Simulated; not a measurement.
# KH4: a trial structure relaxed, part 3 of 4

The task: take a trial cell of KH4 to zero force and stress.

DFT PBE, scalar-relativistic, plane waves, PAW.

### Step 4. Another rough relaxation

The end of the coarse run is made exact in the group found at a tolerance of 0.06 Å and reduced to its primitive cell.

input.yaml reads:

```yaml
crystal:
  lattice:
    - [1.3377087644, -4.0203138997, 0.0]
    - [1.3377087644, 4.0203138997, 0.0]
    - [0.0, 0.0, 5.5334541051]
  atoms:
    - { symbol: K, position: [0.0, 0.0, 0.5] }
    - { symbol: H, position: [0.5, 0.0, 0.7547619111] }
    - { symbol: H, position: [0.0, 0.5, 0.2452380889] }
    - { symbol: H, position: [0.5, 0.0, 0.2452380889] }
    - { symbol: H, position: [0.0, 0.5, 0.7547619111] }
basis:
  ecutwfc: 420
kpoints:
  mp_grid: { grid: [6, 6, 4] }
hamiltonian:
  xc: pbe
scf:
  occupations: { method: gaussian, width: 0.1 }
  lower_state_search: "off"
output:
  forces: true
  stress: true
  eigenvalues: true
relax:
  adjacent_minimum: "off"
  f_tol: 0.04
  max_steps: 70
  cell: { stress_tol: 0.4 }
```

On the command line:

```sh
$ dft run input.yaml --threads 1 --pin off --max-ram 2560MiB --backend cpu --events-out ev --progress --plain --runs-dir out
```

Standard output, shortened:

```text
Warning: RAYON_NUM_THREADS=1 ignored (pool sized by the plan → 1); use --threads N
[...]
Pseudopotentials: kind: paw
Pseudopotential: K, paw, valence charge 9, recommended cutoff 420 eV (normal), K.paw
Pseudopotential: H, paw, valence charge 1, recommended cutoff 420 eV (normal), H.paw
Functional definition: PBE
[...]
Crystal: 5 atoms, lattice volume = 59.518 Å³
[...]
  cell:  # Å, volume = 59.5179 Å³
    - [1.3377087644, -4.0203138997, 0.0]
    - [1.3377087644, 4.0203138997, 0.0]
    - [0.0, 0.0, 5.5334541051]
  atoms:
    - { symbol: K, position: [0.0, 0.0, 0.5] }
    - { symbol: H, position: [0.5, 0.0, 0.7547619110999999] }
    - { symbol: H, position: [0.0, 0.5, 0.24523808889999998] }
    - { symbol: H, position: [0.5, 0.0, 0.24523808889999998] }
    - { symbol: H, position: [0.0, 0.5, 0.7547619110999999] }
```

Wall time 3.1 s (1 thread of Intel Xeon at 2.60GHz (Ice Lake), shared host); peak memory 0.39 GiB.

Relaxation path:

```
step  E - E(step 1) (eV/cell)  largest force component (eV/Å)  pressure (GPa)  volume (Å³)
   1                   0.0000                          0.0174           -0.06        59.52
   2                   0.0000                          0.0174           -0.06        59.52
```

Step 1 is the start. Step 2 repeats the geometry before it on a plane-wave basis chosen anew for that cell, so its energy need not be comparable with the rows above.

Lengths and angles in the start's conventional setting:

|  | before | after | change |
| --- | --- | --- | --- |
| a (Å) | 2.675 | 2.675 | 0.0 % |
| b (Å) | 8.041 | 8.041 | 0.0 % |
| c (Å) | 5.533 | 5.533 | 0.0 % |
| volume (Å³/atom) | 11.90 | 11.90 | 0.0 % |
| shortest distance (Å) | 1.338 | 1.338 | 0.0 % |
| space group (0.01 Å) | Cmmm | Cmmm | same |

Forces and stress were held to the start's 8 operations: a distortion of lower symmetry was not tested.

### Step 5. Relaxation on the finer mesh

The end of the coarse run is made exact in the group found at a tolerance of 0.06 Å and reduced to its primitive cell.

input.yaml: that of step 4 with these lines changed.

```diff
@@ -14,3 +14,3 @@
 kpoints:
-  mp_grid: { grid: [6, 6, 4] }
+  mp_grid: { grid: [14, 14, 8] }
 hamiltonian:
@@ -19,3 +19,2 @@
   occupations: { method: gaussian, width: 0.1 }
-  lower_state_search: "off"
 output:
@@ -24,6 +23,10 @@
   eigenvalues: true
+  write_density: true
+  write_potential: true
+  elf: true
+  volumetric_format: npy
 relax:
   adjacent_minimum: "off"
-  f_tol: 0.04
-  max_steps: 70
-  cell: { stress_tol: 0.4 }
+  f_tol: 0.01
+  max_steps: 80
+  cell: { stress_tol: 0.05 }
```

On the command line:

```sh
$ dft run input.yaml --threads 1 --pin off --max-ram 2560MiB --backend cpu --events-out ev --progress --plain --runs-dir out
```

Standard output:

```text
Warning: RAYON_NUM_THREADS=1 ignored (pool sized by the plan → 1); use --threads N
[... 9 set-up lines as earlier in the session ...]
Crystal: 5 atoms, lattice volume = 59.518 Å³
Basis set: ecut = 420 eV, 1159 PW (Γ), exchange–correlation on 60×60×80 points (8 copies of the dense FFT grid, shifted against one another)
Bands: 12, of which v1, the nominal top of the filled ones, is band 7 counted from 1 (6 counted from 0)
[... 1 set-up line as earlier in the session ...]
Space group: Cmmm (ITA 65), of the structure as read, at distance tolerance 3.9e-5 Å
k-points: 285 of 1568
[... 8 set-up lines as earlier in the session ...]
SCF iter   1: F=—  HF=-1599.139070 eV  |F-HF|=—  |Δ(HF+E_count)|=         —  Δρ=4.19e-3  dr2=2.19e-2  ethr=1.77e-3  ⟨swp⟩=6.7  Hψ=23766  notcnv=0
preconditioner: auto → LDOS  [metal: Δε(μ)=0.044 eV  Ē_g=14.557 eV  σ=0.100 eV  W_gap=0.24  n_scr=8 (ndim 8)  ℏωp=15.2 eV  f_vac=0.096  D(μ)=0.54/eV (n_scr^D=2)  β→1.0]
SCF iter   2: F=—  HF=-1599.145282 eV  |F-HF|=—  |Δ(HF+E_count)|=   6.21e-3  Δρ=6.47e-4  dr2=2.14e-4  ethr=1.68e-4  ⟨swp⟩=2.2  Hψ=7559  notcnv=0  defer=233
SCF iter   3: F=—  HF=-1599.145464 eV  |F-HF|=—  |Δ(HF+E_count)|=   1.82e-4  Δρ=1.05e-4  dr2=4.76e-6  ethr=1.64e-6  ⟨swp⟩=2.4  Hψ=4804  notcnv=0  defer=233
SCF iter   4: F=—  HF=-1599.145475 eV  |F-HF|=—  |Δ(HF+E_count)|=   1.07e-5  Δρ=3.68e-5  dr2=5.87e-7  ethr=3.66e-8  ⟨swp⟩=2.0  Hψ=4931  notcnv=0  defer=233
iter 5 did not close the SCF: its close was put off for the readings that it lacked (scf_convergence_deferred on its scf_iter line)
SCF iter   5: F=-1599.145475 eV  HF=-1599.145475 eV  |F-HF|=3.08e-9  |Δ(HF+E_count)|=   1.42e-7  Δρ=8.40e-6  dr2=3.03e-8  ethr=4.52e-9  ⟨swp⟩=2.1  Hψ=4488  notcnv=0  defer=233
SCF iter   6: F=-1599.145475 eV  HF=-1599.145475 eV  |F-HF|=3.70e-10  |Δ(HF+E_count)|=   5.56e-9  Δρ=1.15e-6  dr2=5.07e-10  ethr=2.33e-10  ⟨swp⟩=8.5  Hψ=21398  notcnv=0
SCF 1 converged in 6 iterations: F = -1599.145475 eV  dr2 = 5.07e-10
relax step   1: F+E_penalty+E_count = -1599.14547457 eV  Δ(F+E_penalty+E_count) = +0.000e0 eV  max|allowed force component| = 3.523e-3 eV/Å  Δτ_max = 0.0000 Å  P = -0.077 GPa  Ω = 59.518 Å³  (6 SCF iters, dr2 threshold 1.00e-7 eV, accepted)
Crystal: 5 atoms, lattice volume = 60.256 Å³
Basis set: ecut = 420 eV, 1163 PW (Γ), exchange–correlation on 60×60×80 points (8 copies of the dense FFT grid, shifted against one another)
[... 2 set-up lines as earlier in the session ...]
iter 1 solved again at ethr=7.90e-6 eV; its pass at ethr=3.10e-3 eV (dr2=1.03e-3 eV) is discarded
SCF iter   1: F=—  HF=-1599.154748 eV  |F-HF|=—  |Δ(HF+E_count)|=         —  Δρ=1.03e-3  dr2=1.02e-3  ethr=7.90e-6  ⟨swp⟩=1.5  Hψ=27350  notcnv=0
preconditioner: auto → LDOS  [metal: Δε(μ)=0.040 eV  Ē_g=14.745 eV  σ=0.100 eV  W_gap=0.22  n_scr=8 (ndim 8)  ℏωp=15.3 eV  f_vac=0.149  D(μ)=0.62/eV (n_scr^D=2)  β→1.0]
SCF iter   2: F=—  HF=-1599.154248 eV  |F-HF|=—  |Δ(HF+E_count)|=   5.00e-4  Δρ=2.62e-4  dr2=2.47e-5  ethr=7.86e-6  ⟨swp⟩=2.0  Hψ=4381  notcnv=0
SCF iter   3: F=—  HF=-1599.154263 eV  |F-HF|=—  |Δ(HF+E_count)|=   1.48e-5  Δρ=8.93e-5  dr2=4.22e-6  ethr=1.90e-7  ⟨swp⟩=2.0  Hψ=5115  notcnv=0
SCF iter   4: F=-1599.154262 eV  HF=-1599.154262 eV  |F-HF|=2.26e-7  |Δ(HF+E_count)|=   6.46e-7  Δρ=2.97e-5  dr2=4.08e-7  ethr=3.85e-9  ⟨swp⟩=7.7  Hψ=23226  notcnv=0
the search or the solves at the SCF's close seem to have found levels that the self-consistency loop had missed (the run counts 1). By its estimate they hold under 1e-12 electrons; where the run keeps them, the occupations were computed again with them
SCF 2 converged in 4 iterations: F = -1599.154262 eV  dr2 = 4.08e-7
relax step   2: F+E_penalty+E_count = -1599.15426178 eV  Δ(F+E_penalty+E_count) = -8.787e-3 eV  max|allowed force component| = 4.026e-2 eV/Å  Δτ_max = 0.0102 Å  P = +0.113 GPa  Ω = 60.256 Å³  energy of the carried Pulay correction = -3.856e-4 eV  (4 SCF iters, dr2 threshold 5.00e-7 eV, accepted)
Crystal: 5 atoms, lattice volume = 61.679 Å³
Basis set: ecut = 420 eV, 1191 PW (Γ), exchange–correlation on 60×60×80 points (8 copies of the dense FFT grid, shifted against one another)
iter 1 solved again at ethr=6.03e-4 eV; its pass at ethr=3.10e-3 eV (dr2=7.84e-2 eV) is discarded
SCF iter   1: F=—  HF=-1599.164839 eV  |F-HF|=—  |Δ(HF+E_count)|=         —  Δρ=9.87e-3  dr2=7.88e-2  ethr=6.03e-4  ⟨swp⟩=1.0  Hψ=26274  notcnv=0
preconditioner: auto → LDOS  [metal: Δε(μ)=0.014 eV  Ē_g=15.213 eV  σ=0.100 eV  W_gap=0.08  n_scr=8 (ndim 8)  ℏωp=15.6 eV  f_vac=0.213  D(μ)=0.59/eV (n_scr^D=2)  β→1.0]
SCF iter   2: F=—  HF=-1599.145238 eV  |F-HF|=—  |Δ(HF+E_count)|=   1.96e-2  Δρ=1.58e-3  dr2=7.07e-4  ethr=6.03e-4  ⟨swp⟩=2.0  Hψ=5656  notcnv=0  defer=5
SCF iter   3: F=—  HF=-1599.146803 eV  |F-HF|=—  |Δ(HF+E_count)|=   1.57e-3  Δρ=2.36e-4  dr2=3.46e-5  ethr=5.44e-6  ⟨swp⟩=2.0  Hψ=5060  notcnv=0  defer=7
SCF iter   4: F=—  HF=-1599.146800 eV  |F-HF|=—  |Δ(HF+E_count)|=   3.26e-6  Δρ=7.90e-5  dr2=3.33e-6  ethr=2.66e-7  ⟨swp⟩=2.1  Hψ=4985  notcnv=0  defer=7
SCF iter   5: F=-1599.146799 eV  HF=-1599.146799 eV  |F-HF|=3.90e-8  |Δ(HF+E_count)|=   7.82e-7  Δρ=1.22e-5  dr2=8.67e-8  ethr=3.85e-9  ⟨swp⟩=10.2  Hψ=24223  notcnv=0
SCF 3 converged in 5 iterations: F = -1599.146799 eV  dr2 = 8.67e-8
relax step   3: F+E_penalty+E_count = -1599.14679908 eV  Δ(F+E_penalty+E_count) = +7.463e-3 eV  max|allowed force component| = 7.932e-2 eV/Å  Δτ_max = 0.1501 Å  P = +1.458 GPa  Ω = 61.679 Å³  energy of the carried Pulay correction = -1.234e-3 eV  (5 SCF iters, dr2 threshold 5.00e-7 eV, rejected (line search))
[... from here on, the SCF cycles and remarks between the steps are left out ...]
relax step   4: F+E_penalty+E_count = -1599.16134671 eV  Δ(F+E_penalty+E_count) = -7.085e-3 eV  max|allowed force component| = 1.006e-2 eV/Å  Δτ_max = 0.0445 Å  P = +0.149 GPa  Ω = 61.454 Å³  energy of the carried Pulay correction = -1.221e-3 eV  (8 SCF iters, accepted)
relax step   5: F+E_penalty+E_count = -1599.16318894 eV  Δ(F+E_penalty+E_count) = -1.842e-3 eV  max|allowed force component| = 2.618e-3 eV/Å  Δτ_max = 0.0416 Å  P = +0.138 GPa  Ω = 62.941 Å³  energy of the carried Pulay correction = -2.194e-3 eV  (4 SCF iters, dr2 threshold 1.88e-7 eV, accepted)
relax step   6: F+E_penalty+E_count = -1599.16332052 eV  Δ(F+E_penalty+E_count) = -1.316e-4 eV  max|allowed force component| = 3.306e-3 eV/Å  Δτ_max = 0.0241 Å  P = +0.072 GPa  Ω = 64.158 Å³  energy of the carried Pulay correction = -2.973e-3 eV  (4 SCF iters, dr2 threshold 1.34e-7 eV, accepted)
relax step   7: F+E_penalty+E_count = -1599.16310185 eV  Δ(F+E_penalty+E_count) = +2.187e-4 eV  max|allowed force component| = 1.001e-3 eV/Å  Δτ_max = 0.0083 Å  P = +0.018 GPa  Ω = 64.703 Å³  energy of the carried Pulay correction = -3.317e-3 eV  (4 SCF iters, dr2 threshold 2.64e-8 eV, accepted)
relax step   8: F+E_penalty+E_count = -1599.16940035 eV  Δ(F+E_penalty+E_count) = -6.299e-3 eV  max|allowed force component| = 3.343e-4 eV/Å  Δτ_max = 0.0000 Å  P = +0.085 GPa  Ω = 64.703 Å³  stress off target by 1.93e-1 GPa  SCF on the basis re-selected at this cell (its energy is not comparable with the rows above)  (6 SCF iters)
relax step   9: F+E_penalty+E_count = -1599.16965023 eV  Δ(F+E_penalty+E_count) = -2.499e-4 eV  max|allowed force component| = 1.193e-3 eV/Å  Δτ_max = 0.0331 Å  P = +0.025 GPa  Ω = 66.515 Å³  energy of the carried Pulay correction = -1.206e-3 eV  (5 SCF iters, dr2 threshold 9.29e-8 eV, accepted)
relax step  10: F+E_penalty+E_count = -1599.16902620 eV  Δ(F+E_penalty+E_count) = +6.240e-4 eV  max|allowed force component| = 2.877e-3 eV/Å  Δτ_max = 0.0309 Å  P = +0.024 GPa  Ω = 68.005 Å³  energy of the carried Pulay correction = -2.256e-3 eV  (6 SCF iters, dr2 threshold 1.16e-8 eV, accepted)
relax step  11: F+E_penalty+E_count = -1599.16891209 eV  Δ(F+E_penalty+E_count) = +1.141e-4 eV  max|allowed force component| = 2.932e-3 eV/Å  Δτ_max = 0.0028 Å  P = +0.004 GPa  Ω = 68.141 Å³  energy of the carried Pulay correction = -2.356e-3 eV  (5 SCF iters, dr2 threshold 7.78e-9 eV, accepted)
relax step  12: F+E_penalty+E_count = -1599.16875776 eV  Δ(F+E_penalty+E_count) = +1.543e-4 eV  max|allowed force component| = 1.180e-3 eV/Å  Δτ_max = 0.0067 Å  P = -0.009 GPa  Ω = 68.420 Å³  energy of the carried Pulay correction = -2.558e-3 eV  (6 SCF iters, accepted)
iter 1 solved again at ethr=2.58e-6 eV; its pass at ethr=3.10e-3 eV (dr2=3.35e-4 eV) is discarded
SCF iter   1: F=—  HF=-1599.170520 eV  |F-HF|=—  |Δ(HF+E_count)|=         —  Δρ=2.83e-4  dr2=3.34e-6  ethr=2.58e-6  ⟨swp⟩=2.3  Hψ=31191  notcnv=0
preconditioner: auto → LDOS  [metal: Δε(μ)=0.018 eV  Ē_g=14.473 eV  σ=0.100 eV  W_gap=0.10  n_scr=10 (ndim 8)  ℏωp=14.2 eV  f_vac=0.238  D(μ)=0.79/eV (n_scr^D=2)  β→1.0]
SCF iter   2: F=—  HF=-1599.171803 eV  |F-HF|=—  |Δ(HF+E_count)|=   1.28e-3  Δρ=2.01e-5  dr2=9.04e-7  ethr=2.57e-8  ⟨swp⟩=2.9  Hψ=6555  notcnv=0
SCF iter   3: F=—  HF=-1599.171801 eV  |F-HF|=—  |Δ(HF+E_count)|=   1.21e-6  Δρ=6.95e-6  dr2=4.22e-8  ethr=6.95e-9  ⟨swp⟩=2.0  Hψ=4127  notcnv=0
SCF iter   4: F=—  HF=-1599.171802 eV  |F-HF|=—  |Δ(HF+E_count)|=   2.55e-7  Δρ=7.39e-7  dr2=3.92e-10  ethr=3.24e-10  ⟨swp⟩=2.0  Hψ=4139  notcnv=0
SCF iter   5: F=-1599.171802 eV  HF=-1599.171802 eV  |F-HF|=1.71e-11  |Δ(HF+E_count)|=  1.62e-10  Δρ=2.44e-7  dr2=3.75e-11  ethr=1.00e-12  ⟨swp⟩=6.8  Hψ=15837  notcnv=0
SCF 13 converged in 5 iterations: F = -1599.171802 eV  dr2 = 3.75e-11
relax step  13: F+E_penalty+E_count = -1599.17180168 eV  Δ(F+E_penalty+E_count) = -3.044e-3 eV  max|allowed force component| = 1.360e-3 eV/Å  Δτ_max = 0.0000 Å  P = +0.002 GPa  Ω = 68.420 Å³  stress off target by 4.53e-2 GPa  SCF on the basis re-selected at this cell (its energy is not comparable with the rows above)  (5 SCF iters)
basis re-selected at this cell: Δ(F+E_penalty+E_count) = -3.044e-3 eV, ΔP = +0.011 GPa vs the last step (what re-selecting the basis moved, of the pressure what is left beyond the Pulay correction that the steps carried, after the strain that the cell walked since its last selection, with what the two solves' SCF thresholds leave and, on support functions, any second-order correction that the steps lacked; it is no measure of the basis error at this ecutwfc). This SCF's stress stands 4.53e-2 GPa from its target on what of the cell is left free (relax.cell.stress_tol is 5.00e-2 GPa) and its largest allowed force component is 1.36e-3 eV/Å (relax.f_tol is 1.00e-2 eV/Å): within both
WARN: The input density's exchange-correlation potential varies sharply where the density is thin. Do not read a vacuum level from v_tot or v_xc, or from such a field of the output density. On a cell that repeats whose density bears no net charge and no dipole along the vacuum's axis use v_es (v_loc + v_h of the components); under efield.dipole_correction with no amplitude use v_es + v_field, which holds any external_charges[].barrier, or the levels of the report's work_function block, which leave it out; under a non-zero efield.amplitude the vacuum is tilted and has no level; on a cell that repeats and bears such a dipole with no correction it is tilted too, and efield.dipole_correction with no amplitude gives each side of its ramp a level where efield: is served; in a cell that repeats whose density bears a net charge (total_charge, or a fill off its count) it is curved and has none; of a slab under crystal.periodic whose density bears no net charge use v_es, which has a level on each side, short of where the two are joined; of another it falls or rises all the way out and has none; of a slab beside external_charges read slab_vacuum_level instead, which it has where they leave it neutral. The grid or the basis barely resolves most such structure, and the values can differ between equally converged runs; as a rule a tighter scf.convergence.dr2_threshold does not remove it. Where the density itself ripples (under the LDA too) a higher basis.ecutwfc lessens it. The files hold the spikes' plane waves up to the density's cutoff. Files: v_tot and the like, and their columns of v_z.tsv (output.write_potential); v_xc and the like, and their columns of v_comp_z.tsv (output.write_potential_components); where files of the output density stand in their place, no point of their own thin density is over the threshold below, and this is of outcome.potential() and, of a run that writes arrays (npy), the arrays of these names. Measured: with its Gaussian average of σ = 0.25 Å subtracted twice, the exchange-correlation potential is over 0.1 eV at 53 of the grid points where the equally averaged density (valence and model cores) is under 1e-3 e/Å³, and 0.805 eV at the most among them, at an averaged density of 9.3e-4 e/Å³. See output.write_potential in the manual, Limitations
SCF converged after 5 iterations
Free energy (F): -1599.171802 eV
Harris-Foulkes:  -1599.171802 eV  (|F-HF|=1.71e-11)
Internal energy: -1599.167847 eV  (E = F + TS)
E sigma→0 (E₀):  -1599.169824 eV
Entropy (-TS):   -0.003954 eV (-0.791 meV/atom)
Fermi energy:    2.496315 eV
--- Per-component energies (eV) ---
  E_band       = -152.903899
  E_kinetic    = 305.748712
  E_local      = -950.278856  (includes V_loc(G=0)·N_el)
  E_nonlocal   = 17.859970
  E_hartree    = 357.532710
  E_xc         = -170.232982
  E_vxc        = -210.261344  (∫ρ·V_xc dr)
  E_paw        = -783.570854  (= ΣΔE_a)
  E_vpaw       = -31.033904  (= ΣTr[D̂ρ^β])
  E_aug_tail   = -0.004022  (compensation charges beyond the density's cutoff)
  E_ewald      = -376.222525
  E_smearing   = -0.003954  (= −TS)
  E_closure    = -0.000000  (closes the sum)
  Σ components = -1599.171802   (vs F -1599.171802, Δ=0.00e0)
--- Forces (eV/Å), atoms counted from 1 ---
  atom   1  K      0.00000000     0.00000000     0.00000000
  atom   2  H      0.00000000     0.00000000    -0.00136011
  atom   3  H      0.00000000     0.00000000     0.00136011
  atom   4  H      0.00000000     0.00000000     0.00136011
  atom   5  H      0.00000000     0.00000000    -0.00136011
  max |Σ_I F_I| component: 0.00e0 eV/Å
--- Stress (GPa, compression-positive) ---
        0.020777       0.000000       0.000000
        0.000000      -0.045278       0.000000
        0.000000       0.000000       0.030610
  P = ⅓ Tr σ = 0.0020 GPa (0.020 kbar)
--- Band table (eV; the first three rows and the last of 285) ---
  k-point 0: bands = ["-30.1873", "-13.6190", "-13.3890", "-11.9818", "-5.8634", "-4.5594", "3.4929", "5.4823", "6.4858", "7.8989", "8.7324", "8.9634"]
  k-point 1: bands = ["-30.1873", "-13.6193", "-13.3890", "-11.9818", "-5.8433", "-4.5905", "3.6079", "5.4854", "6.4606", "7.9293", "8.0676", "9.0415"]
  k-point 2: bands = ["-30.1873", "-13.6200", "-13.3889", "-11.9818", "-5.7909", "-4.6692", "3.9403", "5.4929", "6.4036", "7.0728", "8.0804", "9.2378"]
  k-point 284: bands = ["-30.1733", "-13.7068", "-13.5421", "-11.9891", "-5.0612", "-4.8725", "4.0349", "4.7775", "5.8523", "7.3402", "7.8266", "8.9608"]
--- Relaxed structure (11 steps of the walk, 10 accepted, 2 SCFs on fresh bases) ---
  F+E_penalty+E_count = -1599.17180168 eV   max|allowed force component| = 1.360e-3 eV/Å   (the final SCF, on the basis selected at the relaxed cell)
  cell:  # Å, volume = 68.4205 Å³
    - [1.3265881819600562, -3.994904172704324, 0.0]
    - [1.3265881819600562, 3.994904172704324, 0.0]
    - [0.0, 0.0, 6.455255605882949]
  atoms:
    - { symbol: K, position: [3.996367693778354e-35, 2.544248458919742e-35, 0.49999999999999994] }
    - { symbol: H, position: [0.5, 2.7755575615628914e-17, 0.7229069046100565] }
    - { symbol: H, position: [2.7755575615628914e-17, 0.5, 0.2770930953899434] }
    - { symbol: H, position: [0.5, 2.7755575615628914e-17, 0.2770930953899434] }
    - { symbol: H, position: [2.7755575615628914e-17, 0.5, 0.7229069046100565] }
```

It took 2.1 min on 1 thread of Intel Xeon at 2.60GHz (Ice Lake), shared host; peak memory 0.58 GiB.

The steps of the relaxation:

```
step  E - E(step 1) (eV/cell)  largest force component (eV/Å)  pressure (GPa)  volume (Å³)
   1                   0.0000                          0.0035           -0.08        59.52
   2                  -0.0088                          0.0403            0.11        60.26
   3                  -0.0013                          0.0793            1.46        61.68
   4                  -0.0159                          0.0101            0.15        61.45
   5                  -0.0177                          0.0026            0.14        62.94
   6                  -0.0178                          0.0033            0.07        64.16
   7                  -0.0176                          0.0010            0.02        64.70
   8                  -0.0239                          0.0003            0.08        64.70
   9                  -0.0242                          0.0012            0.03        66.51
  10                  -0.0236                          0.0029            0.02        68.00
  11                  -0.0234                          0.0029            0.00        68.14
  12                  -0.0233                          0.0012           -0.01        68.42
  13                  -0.0263                          0.0014            0.00        68.42
```

Step 1 is the start. Steps 8, 13 each repeat the geometry before them on a plane-wave basis chosen anew, so the energy can jump there without any move. Step 3 was tried and not accepted.

Lengths and angles in the start's conventional setting:

|  | before | after | change |
| --- | --- | --- | --- |
| a (Å) | 2.675 | 2.653 | -0.8 % |
| b (Å) | 8.041 | 7.990 | -0.6 % |
| c (Å) | 5.533 | 6.455 | +16.7 % |
| volume (Å³/atom) | 11.90 | 13.68 | +15.0 % |
| shortest distance (Å) | 1.338 | 1.327 | -0.8 % |
| space group (0.01 Å) | Cmmm | Cmmm | same |

Forces and stress were held to the start's 8 operations: a distortion of lower symmetry was not tested.

The maps below are laid out on this run's own conventional cell (a, b, c = 2.653, 7.990, 6.455 Å).

Density in a lattice plane of the grid's cell (edges 2.65 and 6.46 Å, at 0.250 of the third edge), which holds H.

Ten even steps from ' ' (0.01 e/Å³) to '@' (1.05 e/Å³):
```
                    
                    
                    
::::----::::::----::
--++@@@@++--++@@@@++
==++@@@@++==++@@@@++
::--------::--------
....................
                    
                    
                    
....................
::--------::--------
==++@@@@++==++@@@@++
--++@@@@++--++@@@@++
::::----::::::----::
                    
                    
                    
                    
```
Columns run along the first of these edges and rows up along the second, over one cell in 10 and 20 even steps from the bottom left corner. Atoms in the plane (fractional): H at (0.75, 0.72), H at (0.25, 0.28), H at (0.75, 0.28), H at (0.25, 0.72).

ELF in the same plane.

Ten even steps from ' ' (0.00) to '@' (0.99):
```
                    
::--------::--------
++##%%%%##++##%%%%##
##%%@@@@%%##%%@@@@%%
%%@@@@@@@@%%@@@@@@@@
%%@@@@@@@@%%@@@@@@@@
%%%%@@@@%%%%%%@@@@%%
++**####**++**####**
....................
                    
....................
++**####**++**####**
%%%%@@@@%%%%%%@@@@%%
%%@@@@@@@@%%@@@@@@@@
%%@@@@@@@@%%@@@@@@@@
##%%@@@@%%##%%@@@@%%
++##%%%%##++##%%%%##
::--------::--------
                    
                    
```
Columns run along the first of these edges and rows up along the second, over one cell in 10 and 20 even steps from the bottom left corner. Atoms in the plane (fractional): H at (0.75, 0.72), H at (0.25, 0.28), H at (0.75, 0.28), H at (0.25, 0.72).

Both are smooth fields of the valence electrons: close to the nuclei they are not physical.

Outside the cores ELF peaks at 1.00 at H.

[end of part 3 of 4]
